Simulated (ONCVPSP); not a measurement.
**Lanthanum: generating and testing an ONCV potential**

Aim: build the potential from the settings below, then test how well it stands in for the atom: other configurations, scattering, ghost states and the plane-wave cutoff that it needs.

The numbers are computed with ONCVPSP 4.0.1.1 (patched build) (PBE, scalar-relativistic, spin-unpolarised reference atom).

## 1. Starting point

Typed settings, in words:

```json
{
 "element": "lanthanum (La, Z = 57)",
 "type": "optimised norm-conserving Vanderbilt (ONCV)",
 "frozen core": "[Kr]",
 "valence charge": "21",
 "reference configuration": "4d10 5s2 5p6 5d1 6s2",
 "partial waves": "5s+6s: rc 2.55 bohr, ncon 4, nbas 8, qcut 5.1 1/bohr, 2 projectors; 5p: rc 2.25 bohr, ncon 3, nbas 8, qcut 7.7 1/bohr, 2 projectors, debl 2.3 Ha; 4d+5d: rc 1.50 bohr, ncon 5, nbas 10, qcut 8.3 1/bohr, 2 projectors; f scattering state at 0.03 Ha: rc 2.35 bohr, ncon 4, nbas 8, qcut 5 1/bohr, 2 projectors, debl 2.3 Ha",
 "local potential": "polynomial inside 1.20 bohr (lpopt 4, dvloc0 -1 Ha)",
 "core correction": "Teter function fitted to the true core (icmod 2), fcfact 0.6"
}
```

## 2. The generation run

File La.dat:

```
# ATOM AND REFERENCE CONFIGURATION
# atsym  z   nc   nv     iexc    psfile
  La 57.00    8    5        4      upf
#
#   n    l    f
    1    0    2.00
    2    0    2.00
    2    1    6.00
    3    0    2.00
    3    1    6.00
    3    2   10.00
    4    0    2.00
    4    1    6.00
    4    2   10.00
    5    0    2.00
    5    1    6.00
    5    2    1.00
    6    0    2.00
#
# PSEUDOPOTENTIAL AND OPTIMIZATION
# lmax
    3
#
#   l,   rc,      ep,       ncon, nbas, qcut
    0    2.55    0.00    4    8    5.10
    1    2.25    0.00    3    8    7.70
    2    1.50    0.00    5   10    8.30
    3    2.35    0.03    4    8    5.00
#
# LOCAL POTENTIAL
# lloc, lpopt,  rc(5),   dvloc0
    4    4    1.20   -1.00
#
# VANDERBILT-KLEINMAN-BYLANDER PROJECTORs
# l, nproj, debl
    0    2    0.90
    1    2    2.30
    2    2    1.80
    3    2    2.30
#
# MODEL CORE CHARGE
# icmod, fcfact, rcfact
    2    0.60    1.05
#
# LOG DERIVATIVE ANALYSIS
# epsh1, epsh2, depsh
   -5.00    5.00    0.04
#
# OUTPUT GRID
# rlmax, drl
    6.00    0.01
#
# TEST CONFIGURATIONS
# ncnf
    4
# nvcnf
#   n    l    f
    5
    4    2   10.00
    5    0    2.00
    5    1    6.00
    5    2    1.00
    6    0    1.00
#
    5
    4    2   10.00
    5    0    2.00
    5    1    6.00
    5    2    1.00
    6    0    0.00
#
    5
    4    2   10.00
    5    0    2.00
    5    1    6.00
    5    2    0.00
    6    0    0.00
#
    5
    4    2    9.00
    5    0    2.00
    5    1    6.00
    5    2    1.00
    6    0    2.00
#
```

Command:

```
$ oncvpsp.x < La.dat > La.out
```

What the program wrote to La.out (without the consistency checks and plot data):

```text
ONCVPSP  (Optimized Norm-Conservinng Vanderbilt PSeudopotential)
scalar-relativistic version 4.0.1.1, modified

#   n    l    f        energy (Ha)
    1    0    2.00    -1.4241312E+03
    2    0    2.00    -2.2670674E+02
    2    1    6.00    -2.0317999E+02
    3    0    2.00    -4.8489974E+01
    3    1    6.00    -4.0978394E+01
    3    2   10.00    -3.0189826E+01
    4    0    2.00    -9.7921650E+00
    4    1    6.00    -7.3497849E+00
    4    2   10.00    -3.8163526E+00
    5    0    2.00    -1.4304383E+00
    5    1    6.00    -8.2320022E-01
    5    2    1.00    -1.1356961E-01
    6    0    2.00    -1.3522399E-01

Reference configufation results
  iterations    25
  all-electron total energy (Ha)   -8.49328529D+03

Begin loop to  construct optimized pseudo wave functions
and semi-local pseudopoentials for all angular momenta

Calculating optimized projector #   1

 for l=   0

    Fraction of norm inside rc  0.957788
    Optimizing pswf for qcut=   5.11 a_B^-1,  ecut=  13.04 Ha
    Residual kinetic energy error=  6.43D-07 Ha

    Energy error per electron        Cutoff
         Ha          eV             Ha
         0.01000     0.27211        6.18
         0.00100     0.02721        8.41
         0.00010     0.00272       10.20
         0.00001     0.00027       11.43

Calculating optimized projector #   2

 for l=   0

    Fraction of norm inside rc  0.074833
    Optimizing pswf for qcut=   5.11 a_B^-1,  ecut=  13.04 Ha
    Residual kinetic energy error=  1.05D-06 Ha

    Energy error per electron        Cutoff
         Ha          eV             Ha
         0.01000     0.27211        4.34
         0.00100     0.02721        7.79
         0.00010     0.00272        9.96
         0.00001     0.00027       11.49

   Wellstate for l =  1  n =  7
     eigenvalue =   1.4768
     asymptotic potential =   1.9768
     half-point radius =  4.2624

Calculating optimized projector #   1

 for l=   1

    Fraction of norm inside rc  0.792565
    Optimizing pswf for qcut=   7.70 a_B^-1,  ecut=  29.65 Ha
    Residual kinetic energy error=  3.67D-09 Ha

    Energy error per electron        Cutoff
         Ha          eV             Ha
         0.01000     0.27211       11.30
         0.00100     0.02721       15.77
         0.00010     0.00272       19.30
         0.00001     0.00027       22.23

Calculating optimized projector #   2

 for l=   1

    Fraction of norm inside rc  0.129741
    Optimizing pswf for qcut=   7.70 a_B^-1,  ecut=  29.65 Ha
    Residual kinetic energy error=  3.73D-09 Ha

    Energy error per electron        Cutoff
         Ha          eV             Ha
         0.01000     0.27211       11.85
         0.00100     0.02721       16.45
         0.00010     0.00272       20.05
         0.00001     0.00027       22.95

Calculating optimized projector #   1

 for l=   2

    Fraction of norm inside rc  0.981247
    Optimizing pswf for qcut=   8.31 a_B^-1,  ecut=  34.55 Ha
    Residual kinetic energy error=  5.89D-03 Ha

    Energy error per electron        Cutoff
         Ha          eV             Ha
         0.01000     0.27211       33.13
         0.00100     0.02721      107.87
         0.00010     0.00272      166.68
         0.00001     0.00027      183.01

Calculating optimized projector #   2

 for l=   2

    Fraction of norm inside rc  0.075602
    Optimizing pswf for qcut=   8.31 a_B^-1,  ecut=  34.55 Ha
    Residual kinetic energy error=  2.79D-03 Ha

    Energy error per electron        Cutoff
         Ha          eV             Ha
         0.01000     0.27211       30.23
         0.00100     0.02721       40.15
         0.00010     0.00272      158.81
         0.00001     0.00027      202.39

WARNING wellstate: localized bound state found for n= 4 l= 3
WARNING this state with energy -0.15967358
WARNING will be used for the first projector

   Wellstate for l =  3  n =  7
     eigenvalue =   2.1403
     asymptotic potential =   2.6403
     half-point radius =  5.0681

Calculating optimized projector #   1

 for l=   3

    Fraction of norm inside rc  0.937791
    Optimizing pswf for qcut=   5.01 a_B^-1,  ecut=  12.53 Ha
    Residual kinetic energy error=  4.56D-02 Ha

    Energy error per electron        Cutoff
         Ha          eV             Ha
         0.01000     0.27211       30.27
         0.00100     0.02721       48.52
         0.00010     0.00272       63.73
         0.00001     0.00027       98.63

Calculating optimized projector #   2

 for l=   3

    Fraction of norm inside rc  0.192189
    Optimizing pswf for qcut=   5.01 a_B^-1,  ecut=  12.53 Ha
    Residual kinetic energy error=  2.76D-01 Ha

    Energy error per electron        Cutoff
         Ha          eV             Ha
         0.01000     0.27211       54.40
         0.00100     0.02721       63.47
         0.00010     0.00272       80.02
         0.00001     0.00027      115.58

Construct Vanderbilt / Kleinmman-Bylander projectors

B matrix Hermiticity error, ll=   0
   1   2    8.4611E-05

  Orthonormal projector coefficients  9.1245E+00  9.3784E-01

B matrix Hermiticity error, ll=   1
   1   2   -2.0767E-04

  Orthonormal projector coefficients  8.7562E+00  8.7776E-01

B matrix Hermiticity error, ll=   2
   1   2    5.5865E-04

  Orthonormal projector coefficients -6.2768E+00 -3.4610E+00

B matrix Hermiticity error, ll=   3
   1   2    2.0283E-04

  Orthonormal projector coefficients -7.8792E+00 -3.7012E+00

Model core correction analysis
  based on d2Exc/dn_idn_j

d2excae - all-electron derivatives

   -3.058104D-02   -7.080788D-03   -4.392447D-03   -1.187383D-03
   -6.947691D-04
   -7.080628D-03   -2.647399D-02   -2.303823D-02   -9.196295D-03
   -1.703597D-03
   -4.392388D-03   -2.303823D-02   -2.298173D-02   -1.276485D-02
   -2.609921D-03
   -1.187379D-03   -9.196074D-03   -1.276472D-02   -1.752395D-02
   -1.326966D-02
   -6.947724D-04   -1.703222D-03   -2.609119D-03   -1.326585D-02
   -2.348697D-02

d2excps - pseudofunction derivatives with no core correction

   -4.604971D-02   -1.300937D-02   -5.280765D-03   -1.868365D-03
   -1.257640D-03
   -1.300950D-02   -2.308801D-02   -2.195895D-02   -8.819990D-03
   -1.502518D-03
   -5.280727D-03   -2.195873D-02   -2.383855D-02   -1.272701D-02
   -2.529822D-03
   -1.868412D-03   -8.819711D-03   -1.272687D-02   -1.758601D-02
   -1.326193D-02
   -1.257673D-03   -1.502135D-03   -2.529017D-03   -1.325812D-02
   -2.346607D-02

rms 2nd derivative error    3.620123E-03

amplitude prefactor, scale prefactor
    4.7403    1.4601

d2excps - pseudofunction derivatives with core correction

   -3.169701D-02   -1.051218D-02   -4.965288D-03   -1.194830D-03
   -9.843780D-04
   -1.051217D-02   -2.229599D-02   -2.161939D-02   -8.701191D-03
   -1.423439D-03
   -4.965261D-03   -2.161914D-02   -2.362876D-02   -1.271646D-02
   -2.498607D-03
   -1.194828D-03   -8.700894D-03   -1.271631D-02   -1.753629D-02
   -1.324955D-02
   -9.843901D-04   -1.423038D-03   -2.497798D-03   -1.324574D-02
   -2.345796D-02

rms 2nd derivative error    1.388515E-03

Pseudoatom total energy -181.920553

Diagnostic tests using Vanderbilt-Kleinman-Bylander pseudopotentials
  1 or more projectors used as specified by nproj input data

   l    rcore       rmatch      e in        delta e   norm test  slope test

   0   2.5506367   2.6280795  -1.4304383  -0.0000005   1.0000508   1.0000444
   0   2.5506367   2.6280795  -0.1352240   0.0000009   1.0000166   1.0000125

   1   2.2630231   2.3317334  -0.8232002  -0.0000037   1.0000633   1.0000692
   1   2.2630231   2.3317334   1.4767998   0.0000339   1.0002173   1.0002173

   2   1.5066983   1.5524449  -3.8163526  -0.0000041   1.0003408   1.0003419
   2   1.5066983   1.5524449  -0.1135696   0.0000176   1.0000889   1.0000725

   3   2.3597981   2.4314467  -0.1596736  -0.0000029   1.0001616   1.0001609
   3   2.3597981   2.4314467   2.1403264   0.0000073   1.0001287   1.0001287

 Testing for bound ghosts
   n   l    E NL Schr. Eq   E Basis Diag.   E Cutoff

   1   0       -1.430439       -1.430431     40.70
       0                       -1.002842     40.70  WARNING - GHOST(-)
   2   0       -0.135223       -0.119229     40.70

   2   1       -0.823204       -0.823184     59.21

   3   2       -3.816357       -3.816352    245.55
   4   2       -0.113552       -0.042532    245.55

   4   3       -0.159676       -0.159485     69.97

 Testing for highly-localized positive-energy ghosts
       l    <radius>/rc     E Basis Diag.   E Cutoff

       1        0.544815        4.934867     59.21  WARNING - GHOST(+)

Test configuration 0

   n   l     f        eae           eps        diff
   1   0  2.0000-1424.13117956
   2   0  2.0000 -226.70673945
   2   1  6.0000 -203.17998646
   3   0  2.0000  -48.48997445
   3   1  6.0000  -40.97839441
   3   2 10.0000  -30.18982646
   4   0  2.0000   -9.79216496
   4   1  6.0000   -7.34978495
   4   2 10.0000   -3.81635258   -3.81635666   -4.08D-06
   5   0  2.0000   -1.43043826   -1.43043875   -4.84D-07
   5   1  6.0000   -0.82320022   -0.82320394   -3.72D-06
   5   2  1.0000   -0.11356961   -0.11355203    1.76D-05
   6   0  2.0000   -0.13522399   -0.13522304    9.48D-07

    Total energies and differences
      AE_ref= -8.49328529D+03  AE_tst= -8.49328529D+03  dif=  0.00D+00
      PS_ref= -1.81920553D+02  PS_tst= -1.81920553D+02  dif= -3.13D-13
      PSP excitation error=  3.13D-13

Test configuration 1

   n   l     f        eae           eps        diff
   1   0  2.0000-1424.34753378
   2   0  2.0000 -226.92230502
   2   1  6.0000 -203.39558312
   3   0  2.0000  -48.70554481
   3   1  6.0000  -41.19396476
   3   2 10.0000  -30.40536611
   4   0  2.0000  -10.00745267
   4   1  6.0000   -7.56500342
   4   2 10.0000   -4.03138876   -4.03217884   -7.90D-04
   5   0  2.0000   -1.64426872   -1.64463124   -3.63D-04
   5   1  6.0000   -1.03637706   -1.03639768   -2.06D-05
   5   2  1.0000   -0.31269927   -0.31266513    3.41D-05
   6   0  1.0000   -0.30662357   -0.30665563   -3.21D-05

    Total energies and differences
      AE_ref= -8.49328529D+03  AE_tst= -8.49306604D+03  dif=  2.19D-01
      PS_ref= -1.81920553D+02  PS_tst= -1.81701256D+02  dif=  2.19D-01
      PSP excitation error= -4.79D-05

Test configuration 2

   n   l     f        eae           eps        diff
   1   0  2.0000-1424.60227329
   2   0  2.0000 -227.17598930
   2   1  6.0000 -203.64930187
   3   0  2.0000  -48.95911438
   3   1  6.0000  -41.44753351
   3   2 10.0000  -30.65891751
   4   0  2.0000  -10.26030449
   4   1  6.0000   -7.81771601
   4   2 10.0000   -4.28376684   -4.28600631   -2.24D-03
   5   0  2.0000   -1.89340706   -1.89443001   -1.02D-03
   5   1  6.0000   -1.28320432   -1.28327817   -7.39D-05
   5   2  1.0000   -0.54013122   -0.54011362    1.76D-05

    Total energies and differences
      AE_ref= -8.49328529D+03  AE_tst= -8.49266590D+03  dif=  6.19D-01
      PS_ref= -1.81920553D+02  PS_tst= -1.81300981D+02  dif=  6.20D-01
      PSP excitation error= -1.82D-04

Test configuration 3

   n   l     f        eae           eps        diff
   1   0  2.0000-1424.99408185
   2   0  2.0000 -227.57172634
   2   1  6.0000 -204.04483573
   3   0  2.0000  -49.35267904
   3   1  6.0000  -41.84109470
   3   2 10.0000  -31.05301443
   4   0  2.0000  -10.64986060
   4   1  6.0000   -8.20691037
   4   2 10.0000   -4.67240672   -4.67544221   -3.04D-03
   5   0  2.0000   -2.26616219   -2.26767623   -1.51D-03
   5   1  6.0000   -1.64429282   -1.64415425    1.39D-04

    Total energies and differences
      AE_ref= -8.49328529D+03  AE_tst= -8.49196951D+03  dif=  1.32D+00
      PS_ref= -1.81920553D+02  PS_tst= -1.80604544D+02  dif=  1.32D+00
      PSP excitation error= -2.34D-04

Test configuration 4

   n   l     f        eae           eps        diff
   1   0  2.0000-1424.98329157
   2   0  2.0000 -227.58095577
   2   1  6.0000 -204.05404675
   3   0  2.0000  -49.32583290
   3   1  6.0000  -41.81448141
   3   2 10.0000  -31.03290060
   4   0  2.0000  -10.52715778
   4   1  6.0000   -8.06899040
   4   2  9.0000   -4.50743610   -4.44632604    6.11D-02
   5   0  2.0000   -1.87928945   -1.89109131   -1.18D-02
   5   1  6.0000   -1.23052241   -1.22005488    1.05D-02
   5   2  1.0000   -0.42175962   -0.42074876    1.01D-03
   6   0  2.0000   -0.35910046   -0.35955996   -4.59D-04

    Total energies and differences
      AE_ref= -8.49328529D+03  AE_tst= -8.48913239D+03  dif=  4.15D+00
      PS_ref= -1.81920553D+02  PS_tst= -1.77791204D+02  dif=  4.13D+00
      PSP excitation error=  2.35D-02
```

Wall time 7.5 s (1 thread of Neoverse-N1, shared host).

The projector energies used in the f channel were -0.160, 2.140 Ha; the program set a typed value aside.

All-electron and pseudo partial waves u(r) = r·R(r), from the program's wave files:

| r (bohr) | 5p AE | 5p PS |
| --- | --- | --- |
| 0.128 | 0.0983 | 0.0020 |
| 0.255 | 0.2283 | 0.0111 |
| 0.382 | -0.1963 | 0.0358 |
| 0.510 | -0.4416 | 0.0860 |
| 0.638 | -0.3798 | 0.1671 |
| 0.765 | -0.1420 | 0.2769 |
| 0.893 | 0.1459 | 0.4078 |
| 1.020 | 0.4051 | 0.5430 |
| 1.148 | 0.6088 | 0.6681 |
| 1.275 | 0.7482 | 0.7673 |
| 1.402 | 0.8306 | 0.8334 |
| 1.530 | 0.8661 | 0.8645 |
| 1.658 | 0.8646 | 0.8632 |
| 1.785 | 0.8371 | 0.8365 |
| 1.912 | 0.7920 | 0.7919 |
| 2.040 | 0.7358 | 0.7358 |
| 2.168 | 0.6740 | 0.6740 |
| 2.295 | 0.6112 | 0.6111 |
| 2.422 | 0.5494 | 0.5494 |
| 2.550 | 0.4899 | 0.4899 |
| 2.678 | 0.4343 | 0.4343 |
| 2.805 | 0.3836 | 0.3836 |
| 2.932 | 0.3375 | 0.3375 |
| 3.060 | 0.2957 | 0.2956 |
| 3.188 | 0.2583 | 0.2583 |
| 3.315 | 0.2254 | 0.2254 |

Densities times 4π (e/bohr³); a dash where the program caps the true core:

```
r (bohr)  pseudo valence  true core  model core
   0.128            1.19          –       162.5
   0.382           16.63          –       105.4
   0.638            36.4      42.37       42.33
   0.893            21.7      9.672       9.519
   1.148           7.192      1.478      0.8938
   1.402           3.788     0.1976    0.007311
   1.658           2.397    0.02466    0.003498
   1.912           1.433   0.003048   7.293e-05
   2.168          0.8097  0.0003691   0.0001608
   2.422          0.4592  4.545e-05   2.007e-06
   2.678          0.2714  5.498e-06    1.66e-05
   2.932          0.1733  6.707e-07   7.074e-08
   3.188          0.1195      1e-07           0
```

## 3. Transferability, from the output's test configurations

The tests as a table, with energies relative to 4d10 5s2 5p6 5d1 6s2.

```csv
valence configuration,charge,ΔE all-electron (eV),error AE − PS (meV)
4d10 5s2 5p6 5d1 6s1,+1,5.966,-1.3
4d10 5s2 5p6 5d1 6s0,+2,16.854,-5.0
4d10 5s2 5p6 5d0 6s0,+3,35.804,-6.4
4d9 5s2 5p6 5d1 6s2,+1,113.005,+639
```

## 4. Scattering by logarithmic derivatives

Taken from the files of the generation run. The phase is arctan(r·R′/R) of the radial function R, unwrapped, with energies in Ha. A pole is an energy at which the radial function vanishes at the test radius. The pseudo phase is shifted by a multiple of π to meet the all-electron one at the reference energy. Levels narrower than the energy grid can be missing from the poles. The last column is the largest difference on the grid between −0.5 and +0.5 Ha.

| channel | radius (bohr) | reference (Ha) | poles AE | poles PS | window around the reference with phases within 0.05 rad (Ha) | largest difference near zero (rad) |
| --- | --- | --- | --- | --- | --- | --- |
| s | 2.58 | -0.14 | -1.26, 2.69 | -1.26, -1.00, 2.67 | -1.0 to 4.2 | 0.001 |
| p | 2.29 | -0.82 | -0.19 | -0.19, 4.57 | below 4.6 | 0.000 |
| d | 1.52 | -0.11 | -3.60 | -3.60 | the whole range | 0.000 |
| f | 2.39 | -0.16 | -0.06, 2.73 | -0.06, 2.75 | below 3.8 | 0.007 |

Phases (rad) along the scan:

```csv
E (Ha),f AE,f PS,d AE,d PS
-4.96,1.422,1.420,1.149,1.149
-4.48,1.413,1.411,0.930,0.930
-4.00,1.403,1.401,-0.836,-0.836
-3.52,1.391,1.389,-1.616,-1.616
-3.04,1.375,1.373,-1.760,-1.760
-2.56,1.355,1.353,-1.841,-1.841
-2.08,1.329,1.326,-1.913,-1.913
-1.60,1.289,1.286,-1.994,-1.994
-1.12,1.221,1.217,-2.102,-2.102
-0.64,1.046,1.041,-2.264,-2.264
-0.16,-1.240,-1.240,-2.535,-2.535
0.32,-2.015,-2.017,-2.987,-2.986
0.80,-2.876,-2.869,-3.547,-3.546
1.28,-4.137,-4.132,-3.967,-3.965
1.76,-4.488,-4.487,-4.213,-4.211
2.24,-4.625,-4.625,-4.360,-4.358
2.72,-4.710,-4.708,-4.456,-4.454
3.20,-4.785,-4.777,-4.523,-4.520
3.68,-4.882,-4.852,-4.573,-4.570
4.16,-5.093,-4.965,-4.612,-4.609
4.64,-6.206,-5.223,-4.645,-4.641
```

## 5. Convergence and ghost test

Read off the output, the cutoffs (Ha) at which the residual kinetic energy of the hardest occupied pseudo-wave falls to 1 and 0.1 mHa per electron: 108 Ha and 167 Ha.

The program's own ghost test: GHOST(-) flagged for s at -27.3 eV; GHOST(+) flagged for p at 134.3 eV.

Cutoff (Ha) at which the first wave of each channel reaches a given error (Ha per electron):

```
  error     s     p      d     f
1.0e-02   6.2  11.3   33.1  30.3
3.2e-03   7.4  13.7   46.1  44.9
1.0e-03   8.4  15.8  107.9  48.5
3.2e-04   9.3  17.7  154.9  53.4
1.0e-04  10.2  19.3  166.7  63.7
3.2e-05  10.8  20.9  175.1  79.3
1.0e-05  11.4  22.2  183.0  98.6
```

## 6. Outcome

```
                                                quantity                              value
  cutoffs for 1 and 0.1 mHa per electron, occupied waves                  108 Ha and 167 Ha
                                            bound ghosts                     s at -27.29 eV
                                          GHOST(+) flags                        p at 134 eV
                            largest test error (AE − PS)  +639 meV, for 4d9 5s2 5p6 5d1 6s2
largest phase difference near zero energy, channels read                          0.007 rad
 rms error of d²Exc/dn², without and with the model core                  3.62 and 1.39 mHa
                 projector energies reset by the program                f: -0.160, 2.140 Ha
```

It has a bound ghost (s), a state that the atom doesn't have, and that rules the file out. The worst unpolarised test, 4d9 5s2 5p6 5d1 6s2, is off by 639 meV on 113.0 eV; by total energies transferability rates as poor. That test lies far up in energy; among those under 40 eV, nearer to bonding, the largest error is 6.4 meV. By its cutoff, 108 Ha for the looser tolerance, it is very hard. At the looser tolerance the 4d wave is the slowest; 5d needs 40 Ha. Near zero energy the phases of the channels with partial waves agree within 0.007 rad. The pseudo curves have a pole with no partner nearby in the atom's: s at -1.00 Ha. The program also flags highly localised states, GHOST(+) (p).
